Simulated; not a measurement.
**Ca3SiSe: a trial structure relaxed**

The task: take a trial cell of Ca3SiSe to zero force and stress.

Method: DFT PBE, scalar-relativistic, plane waves, PAW.

### 1 The system as given

The structure is tetragonal, space group P4mm (No. 99). The conventional cell has a = 6.033 Å, b = 6.033 Å, c = 3.668 Å, α = 90.00°, β = 90.00°, γ = 90.00°. Ca (site symmetry 2mm) has 2 Se at 3.02 Å and 2 Ca at 3.05 Å as nearest neighbours. Around Ca (site symmetry 4mm) lie 4 Ca at 3.05 Å. Si (site symmetry 4mm) has 1 Se at 1.65 Å as nearest neighbours. Se (site symmetry 4mm) is surrounded by 1 Si at 1.65 Å.

Coordinates:

```xyz
5
Lattice="6.0328 0.0000 0.0000 0.0000 6.0328 0.0000 0.0000 0.0000 3.6678" Properties=species:S:1:pos:R:3 pbc="T T T"
Ca    3.0164    0.0000    0.7356
Ca    0.0000    3.0164    0.7356
Ca    0.0000    0.0000    0.3033
Si    3.0164    3.0164    2.6515
Se    3.0164    3.0164    0.6306
```

The cell is invented: random cell by space group and Wyckoff sites (P4mm, No. 99). Its size is a rough estimate.

### 2 A first look at the guess

Input file input.yaml:

```yaml
crystal:
  lattice:
    - [6.03280597, 0.0, 0.0]
    - [0.0, 6.03280597, 0.0]
    - [0.0, 0.0, 3.66779118]
  atoms:
    - { symbol: Ca, position: [0.5, 0.0, 0.20054678] }
    - { symbol: Ca, position: [0.0, 0.5, 0.20054678] }
    - { symbol: Ca, position: [0.0, 0.0, 0.08270557] }
    - { symbol: Si, position: [0.5, 0.5, 0.72291537] }
    - { symbol: Se, position: [0.5, 0.5, 0.17193763] }
basis:
  ecutwfc: 420
kpoints:
  mp_grid: { grid: [4, 4, 6] }
hamiltonian:
  xc: pbe
scf:
  occupations: { method: gaussian, width: 0.1 }
  lower_state_search: "off"
output:
  forces: true
  stress: true
  eigenvalues: true
```

Launch:

```console
$ dft run input.yaml --threads 1 --pin off --max-ram 2560MiB --backend cpu --events-out ev --progress --plain --runs-dir out
```

The log of the run, cut to the lines that bear on the results:

```text
Warning: RAYON_NUM_THREADS=1 ignored (pool sized by the plan → 1); use --threads N
[...]
Pseudopotentials: kind: paw
Pseudopotential: Ca, paw, valence charge 10, recommended cutoff 420 eV (normal), Ca.paw
Pseudopotential: Si, paw, valence charge 4, recommended cutoff 420 eV (normal), Si.paw
Pseudopotential: Se, paw, valence charge 16, recommended cutoff 420 eV (normal), Se.paw
Functional definition: PBE
[...]
Crystal: 5 atoms, lattice volume = 133.488 Å³
Basis set: ecut = 420 eV, 2601 PW (Γ), exchange–correlation on 90×90×50 points (8 copies of the dense FFT grid, shifted against one another)
Bands: 30, of which v1, the nominal top of the filled ones, is band 25 counted from 1 (24 counted from 0)
Symmetry: 8 space group operations
[...]
SCF converged after 8 iterations
Free energy (F): -11545.602839 eV
[...]
E sigma→0 (E₀):  -11545.596587 eV
Entropy (-TS):   -0.012505 eV (-2.501 meV/atom)
Fermi energy:    8.096263 eV
[...]
--- Forces (eV/Å), atoms counted from 1 ---
  atom   1  Ca    -0.00000000     0.00000000     0.37408275
  atom   2  Ca     0.00000000     0.00000000     0.37408275
  atom   3  Ca     0.00000000     0.00000000    -0.72311618
  atom   4  Si     0.00000000     0.00000000   -24.11589547
  atom   5  Se     0.00000000     0.00000000    24.09082693
[...]
--- Stress (GPa, compression-positive) ---
        6.008615       0.000000       0.000000
        0.000000       6.008615       0.000000
        0.000000       0.000000      79.010853
  P = ⅓ Tr σ = 30.3427 GPa (303.427 kbar)
--- Band table (eV; the first three rows and the last of 24) ---
[...]
```

Wall time 17 s (1 thread of Intel Xeon Platinum 8259CL at 2.50GHz (Skylake/Cascade Lake), shared host); peak memory 0.44 GiB.

The probe gives pressure 30.3 GPa, largest force 24.12 eV/Å, gap on this mesh none (metal). A guess like this is first relaxed loosely on the coarse mesh.

(Continued in part 2 of 3.)
